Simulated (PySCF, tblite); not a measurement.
# C₄H₅BrF₄Si: geometry, infrared bands and NMR shifts

Wanted: the infrared bands and NMR shifts of C₄H₅BrF₄Si (`C[C@@H](C(F)=C(F)F)[Si@@H](F)Br`), by calculation.

The runs use tblite 0.8.0 and PySCF 2.14.0, with density-fitted response routines of our own; the level of theory stands in each step. All values are computed, except where a source is named. Atoms are numbered from 0 throughout.

### Step 1. The starting structure

15 atoms, charge 0, multiplicity 1; geometry from: force field or distance geometry start.

Bonds of the start (Å): C0–C1 1.54, C1–C2 1.51, C2–F3 1.34, C2–C4 1.35, C4–F5 1.35, C4–F6 1.36, C1–Si7 1.91, Si7–F8 1.61, Si7–Br9 2.21, C0–H10 1.11, C0–H11 1.09, C0–H12 1.10, C1–H13 1.09, Si7–H14 1.48.

### Step 2. Relaxing the molecule with GFN2-xTB

Job settings and geometry (Å):

```
{"job": {"kind": "relax", "xc": "GFN2-xTB", "basis": "xTB"}, "charge": 0, "multiplicity": 1}
C     -0.007900    -1.735100    -0.143500
C      0.069900    -0.206800    -0.336700
C     -0.924100     0.457400     0.578400
F     -0.845000     0.244000     1.899800
C     -1.921800     1.250000     0.146300
F     -2.784400     1.801800     1.018900
F     -2.061200     1.507300    -1.182900
Si     1.829200     0.478900    -0.055100
F      2.818500    -0.320700    -1.042300
Br     1.858700     2.624400    -0.584200
H     -1.035700    -2.091900    -0.347200
H      0.655500    -2.258200    -0.827900
H      0.242500    -2.036100     0.887300
H     -0.169700    -0.002700    -1.378000
H      2.271100     0.295600     1.345200
```

Started as:

```bash
$ OMP_NUM_THREADS=1 python probes_run.py task.json out
```

One launch serves the whole session: the jobs run in the order shown.

The log of the run:

```text
step      E/eV     max force
  0    -977.74630    1.475
  1    -977.83263    0.981
  2    -977.88470    0.857
  3    -977.90986    0.462
  4    -977.93019    0.352
  5    -977.93586    0.276
  6    -977.94233    0.205
  7    -977.94548    0.150
  8    -977.94758    0.136
  9    -977.94897    0.098
 10    -977.95014    0.078
 11    -977.95084    0.058
 12    -977.95127    0.057
 13    -977.95165    0.048
 14    -977.95212    0.071
 15    -977.95259    0.071
 16    -977.95297    0.050
 17    -977.95327    0.057
 18    -977.95359    0.056
 19    -977.95398    0.076
 20    -977.95440    0.068
 21    -977.95477    0.057
 22    -977.95506    0.054
 23    -977.95531    0.047
 24    -977.95554    0.044
 25    -977.95571    0.035
 26    -977.95585    0.033
 27    -977.95597    0.028
 28    -977.95613    0.035
 29    -977.95632    0.048
 30    -977.95651    0.051
 31    -977.95668    0.034
 32    -977.95680    0.036
 33    -977.95692    0.038
 34    -977.95703    0.028
 35    -977.95712    0.023
 36    -977.95719    0.022
 37    -977.95727    0.025
 38    -977.95738    0.031
 39    -977.95750    0.034
 40    -977.95760    0.036
 41    -977.95769    0.031
 42    -977.95777    0.026
 43    -977.95787    0.030
 44    -977.95798    0.031
 45    -977.95808    0.029
 46    -977.95816    0.020
 47    -977.95824    0.029
 48    -977.95833    0.030
 49    -977.95841    0.025
 50    -977.95850    0.024
 51    -977.95861    0.028
 52    -977.95875    0.037
 53    -977.95891    0.035
 54    -977.95904    0.026
 55    -977.95912    0.025
 56    -977.95918    0.023
 57    -977.95923    0.021
 58    -977.95928    0.021
 59    -977.95931    0.017
 60    -977.95933    0.012
 61    -977.95935    0.010
 62    -977.95937    0.014
 63    -977.95939    0.017
 64    -977.95942    0.017
 65    -977.95944    0.014
 66    -977.95946    0.016
 67    -977.95951    0.019
 68    -977.95957    0.018
 69    -977.95964    0.018
 70    -977.95970    0.016
 71    -977.95973    0.016
 72    -977.95976    0.016
 73    -977.95979    0.011
 74    -977.95982    0.013
 75    -977.95985    0.013
 76    -977.95988    0.014
 77    -977.95991    0.011
 78    -977.95994    0.012
 79    -977.95997    0.012
 80    -977.95998    0.008
```

Relaxation path: (not every step is listed)

```csv
step,energy from step 0 (eV),largest force (eV/Å)
0,0.0000,1.4753
1,-0.0863,0.9814
2,-0.1384,0.8571
3,-0.1636,0.4618
4,-0.1839,0.3515
5,-0.1896,0.2765
6,-0.1960,0.2051
7,-0.1992,0.1505
8,-0.2013,0.1355
14,-0.2058,0.0709
20,-0.2081,0.0676
26,-0.2096,0.0333
32,-0.2105,0.0364
38,-0.2111,0.0307
44,-0.2117,0.0307
50,-0.2122,0.0237
56,-0.2129,0.0233
62,-0.2131,0.0136
68,-0.2133,0.0182
74,-0.2135,0.0130
75,-0.2135,0.0129
76,-0.2136,0.0143
77,-0.2136,0.0112
78,-0.2136,0.0121
79,-0.2137,0.0121
80,-0.2137,0.0084
```

Distances of close pairs at the start and the end, largest changes first:

```csv
bond,before (Å),after (Å),change (Å)
Si7–H14,1.480,1.442,-0.038
C4–F6,1.361,1.329,-0.032
C4–F5,1.345,1.323,-0.022
C2–C4,1.345,1.326,-0.019
C0–H10,1.107,1.088,-0.018
Si7–Br9,2.210,2.194,-0.016
C1–C2,1.506,1.490,-0.015
C0–H12,1.103,1.088,-0.015
```

The final coordinates are the input of the step that follows.

### Step 3. Infrared spectrum with GFN2-xTB

Job settings and geometry (Å):

```
{"job": {"kind": "ir", "xc": "GFN2-xTB", "basis": "xTB"}, "charge": 0, "multiplicity": 1}
C     -0.017936    -1.705761    -0.169867
C      0.067333    -0.184858    -0.350674
C     -0.909558     0.494918     0.546535
F     -0.653005     0.374552     1.869013
C     -1.973004     1.191630     0.168062
F     -2.832903     1.804988     0.965078
F     -2.303422     1.358024    -1.108101
Si     1.832601     0.442132     0.013362
F      2.798806    -0.369361    -0.975450
Br     1.985320     2.551959    -0.569586
H     -1.001738    -2.067911    -0.462779
H      0.728215    -2.200636    -0.786739
H      0.153822    -1.979590     0.869085
H     -0.203905     0.063871    -1.381960
H      2.324962     0.234033     1.352107
```

The log of the run:

```text
mode    cm-1     km/mol
  1      24.4      1.94
  2      25.0      0.37
  3      66.3      0.19
  4     115.6      3.87
  5     133.4      2.77
  6     159.1     12.94
  7     180.9     20.93
  8     204.1     16.53
  9     217.0      2.43
 10     244.7      5.78
 11     251.5     16.31
 12     340.1      4.99
 13     434.6     14.37
 14     451.8     10.87
 15     485.0     16.06
 16     514.3      3.10
 17     549.7     24.50
 18     639.4    143.27
 19     649.1    270.96
 20     707.9     33.15
 21     785.6     40.63
 22     842.5    211.94
 23     999.9     25.31
 24    1030.0    116.11
 25    1048.8    142.57
 26    1092.1     24.68
 27    1205.6    171.71
 28    1220.3     91.83
 29    1226.6     58.15
 30    1279.5     28.30
 31    1419.8      3.54
 32    1493.1      5.64
 33    1501.5      8.83
 34    1781.8     68.26
 35    2453.4    175.49
 36    2941.1     21.46
 37    3027.6     22.26
 38    3036.6     15.45
 39    3044.0      9.39
```

Which atoms move in the most intense modes:

```csv
cm⁻¹,km/mol,atoms
639,143.3,H14 89 %
649,271.0,"H14 80 %, Si7 12 %"
842,211.9,"F8 53 %, Si7 42 %"
1030,116.1,"C2 15 %, H10 14 %, C0 12 %, C1 11 %"
1049,142.6,"H13 28 %, C2 16 %, F3 11 %"
1206,171.7,"C4 71 %, F6 14 %, F5 11 %"
1220,91.8,"C2 48 %, C1 20 %, H13 14 %"
2453,175.5,H14 97 %
```

### Step 4. NMR shieldings: PBE0/pcSseg-1

Settings changed since step 3:

```diff
@@ -1,2 +1,2 @@
-{"job": {"kind": "ir", "xc": "GFN2-xTB", "basis": "xTB"}, "charge": 0, "multiplicity": 1}
+{"job": {"kind": "nmr", "xc": "PBE0", "basis": "pcSseg-1"}, "charge": 0, "multiplicity": 1}
 C     -0.017936    -1.705761    -0.169867
```

Level: GIAO PBE0/pcSseg-1 NMR shielding, non-relativistic, gas phase.

The log of the run:

```text
coarse grid: 68024 points
cycle   1  E = -3417.0696426178  dE =  2.081e-01  |g| = 1.126e+00  |ddm| = 3.713e+00
cycle   2  E = -3416.9020992655  dE =  1.675e-01  |g| = 1.431e+00  |ddm| = 1.617e+00
cycle   3  E = -3417.2113371542  dE = -3.092e-01  |g| = 2.235e-01  |ddm| = 1.135e+00
cycle   4  E = -3417.2181468437  dE = -6.810e-03  |g| = 5.211e-02  |ddm| = 1.731e-01
cycle   5  E = -3417.2185551649  dE = -4.083e-04  |g| = 1.796e-02  |ddm| = 5.566e-02
cycle   6  E = -3417.2186110341  dE = -5.587e-05  |g| = 3.528e-03  |ddm| = 1.573e-02
cycle   7  E = -3417.2186125873  dE = -1.553e-06  |g| = 1.269e-03  |ddm| = 3.785e-03
final grid: 143112 points
cycle   8  E = -3417.2186721152  dE =  2.519e-07  |g| = 1.806e-03  |ddm| = 2.723e-03
cycle   9  E = -3417.2186712787  dE =  8.365e-07  |g| = 2.750e-03  |ddm| = 3.650e-03
cycle  10  E = -3417.2186727380  dE = -1.459e-06  |g| = 2.446e-04  |ddm| = 2.268e-03
cycle  11  E = -3417.2186727529  dE = -1.488e-08  |g| = 2.175e-05  |ddm| = 2.334e-04
cycle  12  E = -3417.2186727529  dE = -7.822e-11  |g| = 7.726e-06  |ddm| = 2.259e-05
converged SCF energy = -3417.2186727529

GIAO shielding tensors (ppm)
atom      isotropic    diamagn.    paramagn.     s11        s22        s33       span
  0 C      172.863     246.866     -74.003    157.678    171.564    189.346     31.667
  1 C      154.335     252.544     -98.209    142.493    154.710    165.802     23.309
  2 C       47.339     253.966    -206.628     10.626     48.850     82.540     71.915
  3 F      367.135     474.533    -107.398    303.375    371.207    426.821    123.446
  4 C       20.076     250.700    -230.624    -42.226     44.576     57.877    100.103
  5 F      276.129     469.590    -193.460    250.571    287.913    289.905     39.334
  6 F      296.194     475.416    -179.222    255.125    297.651    335.806     80.681
  7 Si     328.497     875.752    -547.255    307.390    325.101    353.001     45.611
  8 F      341.787     466.976    -125.189    304.020    344.040    377.300     73.280
  9 Br    2553.759    3125.068    -571.309   2241.880   2572.551   2846.847    604.967
 10 H       30.232      29.303       0.929     25.267     27.936     37.493     12.226
 11 H       30.047      29.507       0.540     24.333     29.065     36.743     12.411
 12 H       30.085      29.830       0.254     25.779     28.601     35.875     10.096
 13 H       29.300      32.904      -3.604     26.913     28.250     32.738      5.825
 14 H       25.969      27.926      -1.958     22.793     23.635     31.477      8.683
```

Run time: 92 s. Hardware: 1 thread of Arm Neoverse N1, shared host; peak memory 1 GiB.

The references, computed at this level on geometries of the same kind, shield at (ppm): ¹H TMS 31.72, ¹³C TMS 186.9, ²⁹Si TMS 349.2, ¹⁹F CFCl3 170.9, ⁷⁹Br HBr 2622. Their shielding less the atom's gives the shift. The references are single molecules in the gas phase, so shifts against H2O, NH3, PH3, H3PO4 or CFCl3 are not on the usual liquid scales and can be off by tens of ppm. Atoms listed in one row are averaged.

```csv
atoms,environment,σ (ppm),δ (ppm),δ scaled to CDCl3
C4,fully substituted alkene carbon,20.1,166.8,160.9
C2,fully substituted alkene carbon,47.3,139.6,134.3
C1,allylic sp3 CH bonded to Si,154.3,32.6,29.9
C0,methyl carbon,172.9,14.1,11.8
H14,"hydrogen on a silicon bonded to C, Br, F",25.97,5.75,–
H13,hydrogen on an allylic sp3 CH bonded to Si,29.30,2.42,2.38
"H10, H11, H12",hydrogen on a methyl carbon,30.12,1.60,1.61
F5,vinylic fluorine,276.1,-105.2,–
F6,vinylic fluorine,296.2,-125.2,–
F8,fluorine bonded to Si,341.8,-170.8,–
F3,vinylic fluorine,367.1,-196.2,–
Si7,"silicon bonded to C, Br, F, H",328.5,20.7,–
Br9,bromine bonded to Si,2554,68,–
```

The scaled column applies a straight-line fit of computed shieldings to shifts measured in CDCl3, with any fitted terms for Cl, Br or S neighbours, and one for carbons that bear F (root-mean-square error 0.16 ppm for H, 1.9 ppm for C).

Charges from the same density, by scheme (e):

```csv
atoms,Mulliken,IAO,Hirshfeld,ESP fit
C0,-0.22,-0.42,-0.12,-0.25
C1,-0.60,-0.41,-0.12,0.13
C2,0.12,0.18,0.04,-0.17
F3,-0.27,-0.27,-0.07,-0.11
C4,0.58,0.50,0.14,0.38
F5,-0.23,-0.23,-0.07,-0.12
F6,-0.24,-0.24,-0.06,-0.16
Si7,1.12,1.15,0.41,0.15
F8,-0.40,-0.53,-0.19,-0.19
Br9,-0.35,-0.24,-0.09,-0.09
```

Mayer bond orders: C0–C1 1.01, C1–C2 0.96, C2–F3 0.93, C2–C4 1.74, C4–F5 1.02, C4–F6 1.01, C1–Si7 0.85, Si7–F8 0.95, Si7–Br9 0.97.

### Step 5. What came out

```
                                                              quantity                               value
                             strongest single infrared mode (GFN2-xTB)                649 cm⁻¹, 271 km/mol
                                          zero-point energy (GFN2-xTB)                       54.1 kcal/mol
                                ¹³C shifts against TMS (PBE0/pcSseg-1)        166.8, 139.6, 32.6, 14.1 ppm
¹H shifts against TMS (PBE0/pcSseg-1, means over atoms taken as alike)                5.75, 2.42, 1.60 ppm
                              ¹⁹F shifts against CFCl3 (PBE0/pcSseg-1)  -105.2, -125.2, -170.8, -196.2 ppm
                               ²⁹Si shifts against TMS (PBE0/pcSseg-1)                            20.7 ppm
                               ⁷⁹Br shifts against HBr (PBE0/pcSseg-1)                              68 ppm
```

What this shows: The optimisation took 80 steps and gained 0.214 eV; among the close pairs (by a distance rule), Si7–H14 changed most, from 1.480 to 1.442 Å. All 39 modes are real, so the xTB geometry is a minimum. The strongest single mode, at 649 cm⁻¹, moves mainly H14. Unscaled tight-binding wavenumbers are off by several per cent, some by more. Its intensities can rank the bands wrongly. At PBE0/pcSseg-1: The widest tensor belongs to Br9: span 605 ppm, with a paramagnetic part of -571 ppm. Spin-orbit coupling is left out, which matters for shieldings and couplings at and beside the heavy atoms.
